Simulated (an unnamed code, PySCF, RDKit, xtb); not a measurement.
# Solving CH3BBrMg, step by step

Given the formula CH3BBrMg (odd number of electrons) and nothing else, which arrangement of the atoms is the most stable in the gas at 298.15 K, and what are its properties?

The funnel: GFN2-xTB relaxations, single points with a density functional, relaxations at r2SCAN-D4/def2-SVP, harmonic vibrations, and a last energy at a higher level. All values are calculated.

6 further runs of the same task are left out: 6 set aside as unsound or not needed.

### Step 1. Candidates

All bonding patterns within simple valence rules are listed by program: one Lewis structure each, at most two rings and one unusual centre or charged pair. O–O, O–halogen and N–halogen bonds and N–N–N chains are not drawn. That gives 28 candidates.

c101 [BH][CH2][Mg][Br]; c120 [MgH][B]CBr; c181 [BH][Mg][CH2]Br; c216 C[B][Mg][Br]; c326 [CH2][BH][Mg][Br]; c335 [CH2][Mg][BH]Br; c379 [CH3][Mg][B]Br; c412 [Mg][BH]CBr; c425 [BH+][MgH-][CH]Br; c481 [BH+][Mg-]([CH2])[Br]; c511 [CH2][B+][MgH-][Br]; c540 [MgH][BH][CH]Br; c641 [CH2][B]([MgH])Br; c650 [BH2][Mg][CH]Br; c692 [CH2+][B@H-]([Mg])Br; c735 [Mg][BH2-][CH+]Br; c749 B[C@H]([Mg])Br; c792 [Mg][CH+][BH2-]Br; c810 B[CH][Mg][Br]; c818 [MgH][CH2][B]Br; c821 [Mg][CH2]BBr; c886 [BH3-][C+]([Mg])Br; c892 [CH2][MgH-][B+]Br; c907 [MgH][CH]BBr; c918 B[C]([MgH])Br; c968 [BH][C@H]([MgH])Br; c978 [MgH2-][B+][CH]Br; c987 C[B]([Mg])Br.

Candidates are built by distance geometry, with a force field where one applies, in up to four conformers (letters a to d). 6 starts with atoms placed at random are added, to find patterns that the rules miss.

### Step 2. Search with GFN2-xTB

All 72 starts are relaxed the same way. One of them, c412a (enumerated, embedded by distance geometry and UFF), in full:

Contents of start.xyz:

```xyz
7
c412a
C      2.123504    -1.075194     1.352506
B      0.541044    -1.032326     1.497386
Br     2.822561     0.533528     2.124228
Mg    -0.501338     0.654360     2.458312
H     -0.098321    -1.973728     1.103533
H      2.358432    -1.131638     0.291947
H      2.540041    -1.961872     1.900674
```

Started as:

```bash
$ xtb start.xyz --gfn 2 --opt --uhf 1
```

The program printed, shortened:

```text
* xtb version 6.7.1
[...]
          :  # basis functions                  31          :
[...]
          :  # electrons                        19          :
[...]
          :  Hamiltonian                  GFN2-xTB          :
[...]
          :  net charge                          0          :
          :  unpaired electrons                  1          :
[...]
   *** convergence criteria satisfied after 35 iterations ***
[...]
   *** GEOMETRY OPTIMIZATION CONVERGED AFTER 47 ITERATIONS ***
[...]
   *** convergence criteria satisfied after 3 iterations ***
[...]
         ::                     SUMMARY                     ::
         :::::::::::::::::::::::::::::::::::::::::::::::::::::
         :: total energy              -9.510468791668 Eh    ::
         :: gradient norm              0.000074668656 Eh/a0 ::
         :: HOMO-LUMO gap              3.131546171132 eV    ::
         ::.................................................::
         :: SCC energy                -9.599524986779 Eh    ::
         :: -> isotropic ES            0.056662093807 Eh    ::
         :: -> anisotropic ES          0.004103229475 Eh    ::
         :: -> anisotropic XC         -0.002921680336 Eh    ::
         :: -> dispersion             -0.003345786916 Eh    ::
         :: repulsion energy           0.089056195111 Eh    ::
         :: add. restraining           0.000000000000 Eh    ::
         :: total charge              -0.000000000000 e     ::
         :::::::::::::::::::::::::::::::::::::::::::::::::::::
[...]
        10        1.0000           -0.3291984              -8.9579 (HOMO)
        11                         -0.2141162              -5.8264 (LUMO)
[...]
     #   Z          covCN         q      C6AA      α(0)
     1   6          3.042    -0.210    33.535     9.498
     2   5          2.714     0.128    19.487     7.401
     3  35          0.754    -0.344   194.149    22.464
     4  12          1.906     0.422   106.554    24.084
     5   1          0.940    -0.068     4.567     3.341
     6   1          0.925     0.037     2.485     2.465
     7   1          0.924     0.036     2.502     2.474
[...]
     #   Z sym  total        # sym  WBO       # sym  WBO       # sym  WBO
 ---------------------------------------------------------------------------
     1   6      3.932 --     2      1.819     6      0.940     7      0.915
                             4      0.180
     2   5      3.461 --     1      1.819     5      0.923     4      0.591
     3  35      1.113 --     4      0.960
     4  12      1.848 --     3      0.960     2      0.591     1      0.180
     5   1      0.994 --     2      0.923
     6   1      0.991 --     1      0.940
     7   1      0.999 --     1      0.915
 ---------------------------------------------------------------------------
[...]
molecular dipole:
                 x           y           z       tot (Debye)
 q only:       -0.997      -0.526      -0.680
   full:       -1.507      -1.056      -1.141       5.503
molecular quadrupole (traceless):
[...]
          | TOTAL ENERGY               -9.510468791668 Eh   |
          | GRADIENT NORM               0.000074668656 Eh/α |
          | HOMO-LUMO GAP               3.131546171132 eV   |
           -------------------------------------------------
[...]
```

### Step 3. The minima found

72 of the 72 relaxations converged; 46 ended on a minimum already found. 26 distinct structures remain, the lowest 22 here:

| label | start | SMILES after | spin | energy (kcal/mol) | note |
| --- | --- | --- | --- | --- | --- |
| c821a | drawn | [BH]1[CH2][Mg][Br]1 ‡ | doublet | 0.0 | bonds changed |
| c412a | drawn | [CH2][BH][Mg][Br] | doublet | 9.2 | bonds changed |
| c810b | drawn | B[CH][Mg][Br] | doublet | 24.8 |  |
| c907b | drawn | [BH]1[CH][MgH][Br]1 ‡ | doublet | 26.4 | bonds changed |
| c735a | drawn and random | [BH2]1[CH][Br][Mg]1 ‡ | doublet | 27.7 | bonds changed |
| c425b | drawn and random | [Br][MgH]1[BH][CH]1 ‡ | doublet | 29.0 | bonds changed |
| c120a | drawn | [CH2][B]1[MgH][Br]1 ‡ | doublet | 30.8 | bonds changed |
| c892c | drawn | [CH2]1[B]2[Br][MgH]12 ‡ | doublet | 32.8 | bonds changed |
| c818a | drawn | [CH2]1[B]2[Br][MgH]12 ‡ | doublet | 32.8 | bonds changed |
| c987a | drawn | [CH3][B]1[Mg][Br]1 ‡ | doublet | 33.8 | bonds changed |
| c334 | random and drawn | C[B][Mg][Br] | doublet | 35.4 |  |
| c792c | drawn | [BH2]1[CH][Mg][Br]1 ‡ | doublet | 37.8 | bonds changed |
| c540a | drawn | [BH]1[CH][Br]->[MgH]1 | doublet | 43.9 | bonds changed |
| c978a | drawn | [CH]1[B]2[Br][MgH2]12 ‡ | doublet | 44.8 | bonds changed |
| c540b | drawn | [MgH][BH][CH]Br | doublet | 54.0 |  |
| c918a | drawn | B[C]1[MgH]<-[Br]1 | doublet | 56.7 | bonds changed |
| c792b | drawn | [Mg][CH+][BH2-]Br | doublet | 59.3 |  |
| c395 | random | Br[B]1[CH][Mg]1.[H][H] | doublet | 61.1 | fell apart |
| c728 | random | [CH][B][Mg][Br].[H][H] | doublet | 66.6 | fell apart |
| c886b | drawn | [BH3-][C+]([Mg])Br | doublet | 75.7 |  |
| c379b | drawn | [CH3][Mg][B][Br] ‡ | doublet | 76.7 |  |
| c892b | drawn | [CH2][Mg][BH][Br] ‡ | doublet | 85.7 | bonds changed |

‡ marks the bonded skeleton alone, with all bonds drawn single: no Lewis structure was assigned that passes a check against the bond lengths.

GFN2-xTB has no spin polarisation, so it can't rank spin states and is rough for open shells.

### Step 4. Second filter: single points

A choice of the minima (the low ones first, few conformers of a pattern, up to a cap) and the lowest that fell apart get a single point at r2SCAN-D4/def2-SVP on the tight-binding geometry, and one at HF/STO-3G for comparison. The first, c821a:

Contents of input.yaml:

```yaml
crystal:
  periodic: [false, false, false]
  atoms:
    - {symbol: C, position_ang: [0.877230, -1.480918, 1.612651]}
    - {symbol: B, position_ang: [2.065188, -0.851951, 1.047417]}
    - {symbol: Br, position_ang: [3.112352, 0.289641, 2.264976]}
    - {symbol: Mg, position_ang: [0.285800, 0.747286, 2.191882]}
    - {symbol: H, position_ang: [0.240048, -2.136702, 1.022912]}
    - {symbol: H, position_ang: [0.797832, -1.683816, 2.687944]}
    - {symbol: H, position_ang: [2.387057, -0.823369, -0.082588]}
basis:
  gaussian: {orbitals: def2-SVP}
magnetization: {spin_polarized: true, initial_magnetization: 1}
hamiltonian: {xc: {name: r2SCAN}, dispersion: d4}
scf: {lower_state_search: "off"}
```

Started as:

```bash
$ dft run input.yaml --threads 2 --pin off --max-ram 4350MiB --events-out events.jsonl --progress --plain --runs-dir runs
```

The program printed, shortened:

```text
Warning: RAYON_NUM_THREADS=2 ignored (pool sized by the plan → 2); use --threads N
Functional definition: r2SCAN
  name "r2SCAN"
[...]
1010 factors; their error is unknown
[...]
mean field -77239.67880031 eV, -2838.5058409766 hartree, gradient 8.4e-6 eV, S^2 0.751708; 0 other end points of the search recorded, 0 dependent functions left out
reference -77239.67881998 eV, -2838.5058416994 hartree; 31, 30 occupied and 62, 63 virtual orbitals, 1010 factors
Total energy: -77239.71294054 eV, -2838.5070956070 hartree
Checks for a lower state left out: stability, starts, cluster_reference, orbital_swaps, neighbouring_geometries, increment
```

Wall time 4.5 s (2 threads of Arm Neoverse V1, shared host).

Relative energies in kcal/mol, each column from its lowest structure that stays in one piece:

| label | SMILES | spin | GFN2-xTB | HF/STO-3G | r2SCAN-D4/def2-SVP |
| --- | --- | --- | --- | --- | --- |
| c821a | [BH]1[CH2][Mg][Br]1 ‡ | doublet | 0.0 | 21.9 | 0.0 |
| c810b | B[CH][Mg][Br] | doublet | 24.8 | 0.0 | 18.4 |
| c412a | [CH2][BH][Mg][Br] | doublet | 9.2 | 21.4 | 19.0 |
| c334 | C[B][Mg][Br] | doublet | 35.4 | 16.7 | 25.0 |
| c735a | [BH2]1[CH][Br][Mg]1 ‡ | doublet | 27.7 | 50.9 | 33.7 |
| c987a | [CH3][B]1[Mg][Br]1 ‡ | doublet | 33.8 | 55.9 | 35.2 |
| c907b | [BH]1[CH][MgH][Br]1 ‡ | doublet | 26.4 | 24.7 | 37.6 |
| c818a | [CH2]1[B]2[Br][MgH]12 ‡ | doublet | 32.8 | 46.8 | 41.0 |
| c892c | [CH2]1[B]2[Br][MgH]12 ‡ | doublet | 32.8 | 48.7 | 41.4 |
| c792c | [BH2]1[CH][Mg][Br]1 ‡ | doublet | 37.8 | 36.4 | 47.2 |
| c120a | [CH2][B]1[MgH][Br]1 ‡ | doublet | 30.8 | 63.6 | 53.0 |
| c425b | [Br][MgH]1[BH][CH]1 ‡ | doublet | 29.0 | 67.2 | 53.4 |
| c395 | Br[B]1[CH][Mg]1.[H][H] | doublet | 61.1 | 120.3 | 65.9 |

‡ marks the bonded skeleton alone, with all bonds drawn single: no Lewis structure was assigned that passes a check against the bond lengths.

### Step 5. A second chance for lost patterns

Some ordinary bonding patterns rearranged or fell apart under GFN2-xTB. Their starts are relaxed at r2SCAN-D4/def2-SVP instead (label ending in r). The first, c101ar:

Contents of input.yaml:

```yaml
crystal:
  periodic: [false, false, false]
  atoms:
    - symbol: C
      position_ang: [-0.196965, -0.276779, 2.235342]
    - symbol: B
      position_ang: [-0.022750, -1.567077, 3.085312]
    - symbol: Br
      position_ang: [2.647196, 3.117324, 3.654976]
    - symbol: Mg
      position_ang: [1.058807, 1.284795, 2.868685]
    - symbol: H
      position_ang: [0.321022, -2.628136, 2.572714]
    - symbol: H
      position_ang: [-0.064005, -0.506896, 1.147933]
    - symbol: H
      position_ang: [-1.270770, 0.036180, 2.318887]
basis:
  gaussian: {orbitals: def2-SVP}
hamiltonian: {xc: r2scan, dispersion: d4}
relax: {f_tol: 0.01}
magnetization: {spin_polarized: true, initial_magnetization: 1}
```

Started as:

```bash
$ dft run input.yaml --threads 2 --pin off --max-ram 4350MiB --events-out events.jsonl --progress --plain --runs-dir runs
```

The program printed, shortened:

```text
Warning: RAYON_NUM_THREADS=2 ignored (pool sized by the plan → 2); use --threads N
[...]
Functional definition: r2SCAN
  name "r2SCAN"
[...]
1010 factors; their error is unknown
[...]
mean field -77238.75324779 eV, -2838.4718275491 hartree, gradient 2.9e-5 eV, S^2 0.753505; 0 other end points of the search recorded, 0 dependent functions left out
[...]
reference -77238.75326524 eV, -2838.4718281904 hartree; 31, 30 occupied and 62, 63 virtual orbitals, 1010 factors
relax step   1: F+E_penalty+E_count = -77238.78122297 eV  Δ(F+E_penalty+E_count) = +0.000e0 eV  max|allowed force component| = 1.050e0 eV/Å  Δτ_max = 0.0000 Å  (32 SCF iters, accepted)
[...]
relax step   4: F+E_penalty+E_count = -77239.36060237 eV  Δ(F+E_penalty+E_count) = -1.280e-1 eV  max|allowed force component| = 5.881e-1 eV/Å  Δτ_max = 0.1961 Å  (38 SCF iters, accepted)
[...]
mean field -77239.50119310 eV, -2838.4993140323 hartree, gradient 2.6e-5 eV, S^2 0.754622; 1 other end points of the search recorded, 0 dependent functions left out
[...]
reference -77239.50120991 eV, -2838.4993146498 hartree; 31, 30 occupied and 62, 63 virtual orbitals, 1010 factors
Total energy: -77239.52900890 eV, -2838.5003362438 hartree
Atom 0 at    -0.410964    -0.356318     2.008412 Å, force     0.003783    -0.003837    -0.001183 eV/Å
Atom 1 at     0.174997    -1.301069     2.951939 Å, force     0.001797    -0.002055    -0.000715 eV/Å
Atom 2 at     2.349082     2.760897     3.650296 Å, force    -0.000202    -0.000408    -0.000369 eV/Å
Atom 3 at     1.158986     0.795637     3.125175 Å, force    -0.001586    -0.000699     0.000098 eV/Å
Atom 4 at     0.730428    -2.368249     2.923164 Å, force    -0.001348     0.002713     0.001165 eV/Å
Atom 5 at    -0.472550    -0.564896     0.926486 Å, force    -0.001984     0.002881     0.001668 eV/Å
Atom 6 at    -1.057443     0.493409     2.298378 Å, force    -0.000461     0.001406    -0.000664 eV/Å
Dipole moment:    -0.212569    -0.244626    -0.211921 e Å
```

It took 97 s on 2 threads of Arm Neoverse V1, shared host.

Energies at r2SCAN-D4/def2-SVP after that relaxation, from the lowest structure of the screen (which was not relaxed at this level):

| label | SMILES | spin | energy (kcal/mol) |
| --- | --- | --- | --- |
| c101ar | [Br][Mg]1[BH][CH2]1 ‡ | doublet | 4.2 |
| c120ar | [MgH][B]1[CH2][Br]1 ‡ | doublet | 80.5 |
| c335ar | [CH2][Mg][BH]Br | doublet | 61.0 |
| c379ar | [CH3][Mg][B]Br | doublet | 52.0 |

‡ marks the bonded skeleton alone, with all bonds drawn single: no Lewis structure was assigned that passes a check against the bond lengths.

### Step 6. Refinement at r2SCAN-D4/def2-SVP

4 candidates are relaxed at r2SCAN-D4/def2-SVP (chosen among the lowest in one piece). The first, c821a:

Contents of input.yaml:

```yaml
crystal:
  periodic: [false, false, false]
  atoms:
    - symbol: C
      position_ang: [0.877230, -1.480918, 1.612651]
    - symbol: B
      position_ang: [2.065188, -0.851951, 1.047417]
    - symbol: Br
      position_ang: [3.112352, 0.289641, 2.264976]
    - symbol: Mg
      position_ang: [0.285800, 0.747286, 2.191882]
    - symbol: H
      position_ang: [0.240048, -2.136702, 1.022912]
    - symbol: H
      position_ang: [0.797832, -1.683816, 2.687944]
    - symbol: H
      position_ang: [2.387057, -0.823369, -0.082588]
basis:
  gaussian:
    orbitals: def2-SVP
magnetization:
  spin_polarized: true
  initial_magnetization: 1
hamiltonian:
  xc: r2scan
  dispersion: d4
relax:
  f_tol: 0.003
```

Started as:

```bash
$ dft run input.yaml --threads 2 --pin off --max-ram 4350MiB --events-out events.jsonl --progress --plain --runs-dir runs
```

The program printed, shortened:

```text
Warning: RAYON_NUM_THREADS=2 ignored (pool sized by the plan → 2); use --threads N
[...]
Functional definition: r2SCAN
  name "r2SCAN"
[...]
1010 factors; their error is unknown
[...]
mean field -77239.67880031 eV, -2838.5058409766 hartree, gradient 3.3e-5 eV, S^2 0.751707; 0 other end points of the search recorded, 0 dependent functions left out
[...]
reference -77239.67881998 eV, -2838.5058416994 hartree; 31, 30 occupied and 62, 63 virtual orbitals, 1010 factors
relax step   1: F+E_penalty+E_count = -77239.71292087 eV  Δ(F+E_penalty+E_count) = +0.000e0 eV  max|allowed force component| = 6.915e-1 eV/Å  Δτ_max = 0.0000 Å  (37 SCF iters, accepted)
[...]
relax step   7: F+E_penalty+E_count = -77239.80356262 eV  Δ(F+E_penalty+E_count) = +2.971e-4 eV  max|allowed force component| = 4.637e-2 eV/Å  Δτ_max = 0.0138 Å  (38 SCF iters, rejected (line search))
[...]
mean field -77239.76998760 eV, -2838.5091920478 hartree, gradient 2.4e-5 eV, S^2 0.751606; 1 other end points of the search recorded, 0 dependent functions left out
[...]
reference -77239.77000772 eV, -2838.5091927871 hartree; 31, 30 occupied and 62, 63 virtual orbitals, 1010 factors
Total energy: -77239.80395954 eV, -2838.5104404937 hartree
Atom 0 at     0.854470    -1.478334     1.620269 Å, force    -0.000122    -0.000037    -0.001688 eV/Å
Atom 1 at     2.059949    -0.880988     1.036492 Å, force     0.000218    -0.000783     0.000880 eV/Å
Atom 2 at     3.104314     0.380962     2.256728 Å, force    -0.001022     0.000031     0.000316 eV/Å
Atom 3 at     0.344173     0.649063     2.216061 Å, force     0.000379    -0.000080     0.000096 eV/Å
Atom 4 at     0.184178    -2.099194     1.013363 Å, force     0.000220     0.000637     0.000955 eV/Å
Atom 5 at     0.771638    -1.679082     2.703369 Å, force     0.001038     0.000522    -0.000878 eV/Å
Atom 6 at     2.446784    -0.832257    -0.101089 Å, force    -0.000711    -0.000291     0.000318 eV/Å
Dipole moment:    -0.307800     0.085604     0.083895 e Å
```

Run time: 70 s. Hardware: 2 threads of Arm Neoverse V1, shared host.

Energy change by step (eV): 0.0000, -0.0750, -0.0866, -0.0895, -0.0903, -0.0909, -0.0906, -0.0910.

After the run. Bond lengths: C1–B2 1.467 Å, B2–Br3 2.043 Å, C1–Mg4 2.267 Å, Br3–Mg4 2.773 Å, C1–H5 1.097 Å, C1–H6 1.105 Å, B2–H7 1.203 Å. Some angles: C1–B2–Br3 115.7°, B2–C1–Mg4 84.7°, B2–Br3–Mg4 62.7°, C1–Mg4–Br3 71.9°, C1–B2–H7 131.1°, Br3–B2–H7 112.1°, B2–C1–H5 120.8°, B2–C1–H6 121.7°, Mg4–C1–H5 122.6°, Mg4–C1–H6 84.0°.

### Step 7. After refinement

| label | spin | r2SCAN-D4/def2-SVP (kcal/mol) | r2SCAN-D4/def2-SVP, relaxed (kcal/mol) | time | note |
| --- | --- | --- | --- | --- | --- |
| c821a | doublet | 0.0 | 0.0 | 70 s |  |
| c101ar | doublet | 4.2 | 6.3 | 19 s |  |
| c412a | doublet | 19.0 | 6.3 | 80 s | same minimum as c101ar |
| c810b | doublet | 18.4 | 11.9 | 2.5 min | rearranged to [Br][Mg]1[BH2][CH]1 ‡ |

‡ marks the bonded skeleton alone, with all bonds drawn single: no Lewis structure was assigned that passes a check against the bond lengths.

c821a: Bond lengths: C1–B2 1.467 Å, B2–Br3 2.043 Å, C1–Mg4 2.267 Å, Br3–Mg4 2.773 Å, C1–H5 1.097 Å, C1–H6 1.105 Å, B2–H7 1.203 Å. Some angles: C1–B2–Br3 115.7°, B2–C1–Mg4 84.7°, B2–Br3–Mg4 62.7°, C1–Mg4–Br3 71.9°, C1–B2–H7 131.1°, Br3–B2–H7 112.1°, B2–C1–H5 120.8°, B2–C1–H6 121.7°, Mg4–C1–H5 122.6°, Mg4–C1–H6 84.0°.

c101ar: Bond lengths: C1–B2 1.458 Å, C1–Mg4 2.245 Å, B2–Mg4 2.322 Å, Br3–Mg4 2.357 Å, B2–H5 1.203 Å, C1–H6 1.104 Å, C1–H7 1.106 Å. Some angles: C1–B2–Mg4 68.5°, B2–C1–Mg4 74.3°, C1–Mg4–B2 37.2°, C1–Mg4–Br3 153.1°, B2–Mg4–Br3 169.5°, C1–B2–H5 138.1°, Mg4–B2–H5 127.4°, B2–C1–H6 122.3°, B2–C1–H7 124.3°, Mg4–C1–H6 128.6°.

c412a: Bond lengths: C1–B2 1.458 Å, C1–Mg4 2.244 Å, B2–Mg4 2.322 Å, Br3–Mg4 2.357 Å, B2–H5 1.203 Å, C1–H6 1.103 Å, C1–H7 1.106 Å. Some angles: C1–B2–Mg4 68.5°, B2–C1–Mg4 74.3°, C1–Mg4–B2 37.2°, C1–Mg4–Br3 153.1°, B2–Mg4–Br3 169.6°, C1–B2–H5 138.1°, Mg4–B2–H5 127.4°, B2–C1–H6 122.3°, B2–C1–H7 124.3°, Mg4–C1–H6 128.6°.

c810b: Bond lengths: C1–B2 1.453 Å, C1–Mg4 2.139 Å, B2–Mg4 2.377 Å, Br3–Mg4 2.353 Å, B2–H5 1.245 Å, B2–H6 1.216 Å, C1–H7 1.091 Å. Some angles: C1–B2–Mg4 62.5°, B2–C1–Mg4 80.4°, C1–Mg4–B2 37.1°, C1–Mg4–Br3 166.2°, B2–Mg4–Br3 155.8°, C1–B2–H5 118.9°, C1–B2–H6 124.4°, Mg4–B2–H5 67.6°, Mg4–B2–H6 134.7°, B2–C1–H7 144.2°.

### Step 8. Vibrations and thermal terms

The lowest few in one piece go on as finalists. Harmonic vibrations at r2SCAN-D4/def2-SVP test each finalist and give the zero-point energy and the thermal terms. The first, c821a:

Contents of input.yaml:

```yaml
crystal:
  periodic: [false, false, false]
  atoms:
    - symbol: C
      position_ang: [0.854470, -1.478334, 1.620269]
    - symbol: B
      position_ang: [2.059949, -0.880988, 1.036492]
    - symbol: Br
      position_ang: [3.104314, 0.380962, 2.256728]
    - symbol: Mg
      position_ang: [0.344173, 0.649063, 2.216061]
    - symbol: H
      position_ang: [0.184178, -2.099194, 1.013363]
    - symbol: H
      position_ang: [0.771638, -1.679082, 2.703369]
    - symbol: H
      position_ang: [2.446784, -0.832257, -0.101089]
basis:
  gaussian: {orbitals: def2-SVP}
phonons: {}
magnetization: {spin_polarized: true, initial_magnetization: 1}
hamiltonian: {xc: r2scan, dispersion: d4}
scf: {lower_state_search: "off"}
```

Started as:

```bash
$ dft run input.yaml --threads 2 --pin off --max-ram 4350MiB --events-out events.jsonl --progress --plain --runs-dir runs
```

The program printed, shortened:

```text
Warning: RAYON_NUM_THREADS=2 ignored (pool sized by the plan → 2); use --threads N
Functional definition: r2SCAN
  name "r2SCAN"
[...]
1010 factors; their error is unknown
[...]
mean field -77239.76996723 eV, -2838.5091912990 hartree, gradient 5.3e-6 eV, S^2 0.751605; 0 other end points of the search recorded, 0 dependent functions left out
[...]
reference -77239.76998735 eV, -2838.5091920385 hartree; 31, 30 occupied and 62, 63 virtual orbitals, 1010 factors
[...]
1010 factors; their error is unknown
[...]
mean field -77239.76983484 eV, -2838.5091864342 hartree, gradient 2.5e-6 eV, S^2 0.751598; 0 other end points of the search recorded, 0 dependent functions left out
[...]
reference -77239.76985497 eV, -2838.5091871736 hartree; 31, 30 occupied and 62, 63 virtual orbitals, 1010 factors
[...]
1010 factors; their error is unknown
[...]
Total energy: -77239.80393917 eV, -2838.5104397452 hartree
Atom 0 at     0.854470    -1.478334     1.620269 Å, force    -0.000048    -0.000051    -0.001878 eV/Å
Atom 1 at     2.059949    -0.880988     1.036492 Å, force    -0.000297    -0.001172     0.000684 eV/Å
Atom 2 at     3.104314     0.380962     2.256728 Å, force    -0.000609     0.000561     0.000666 eV/Å
Atom 3 at     0.344173     0.649063     2.216061 Å, force     0.000493    -0.000131     0.000063 eV/Å
Atom 4 at     0.184178    -2.099194     1.013363 Å, force     0.000167     0.000634     0.000920 eV/Å
Atom 5 at     0.771638    -1.679082     2.703369 Å, force     0.001024     0.000469    -0.000832 eV/Å
Atom 6 at     2.446784    -0.832257    -0.101089 Å, force    -0.000730    -0.000310     0.000378 eV/Å
Dipole moment:    -0.307810     0.085604     0.083869 e Å
Vibrations: 143.86 216.82 294.72 378.70 481.28 639.71 757.76 817.21 834.27 1017.12 1215.63 1422.56 2661.32 3062.51 3186.83 cm⁻¹, zero-point energy 1.061944 eV
Checks for a lower state left out: stability, starts, cluster_reference, orbital_swaps, neighbouring_geometries, increment
```

Run time: 2.3 min. Hardware: 2 threads of Arm Neoverse V1, shared host.

(Continued in part 2 of 2.)
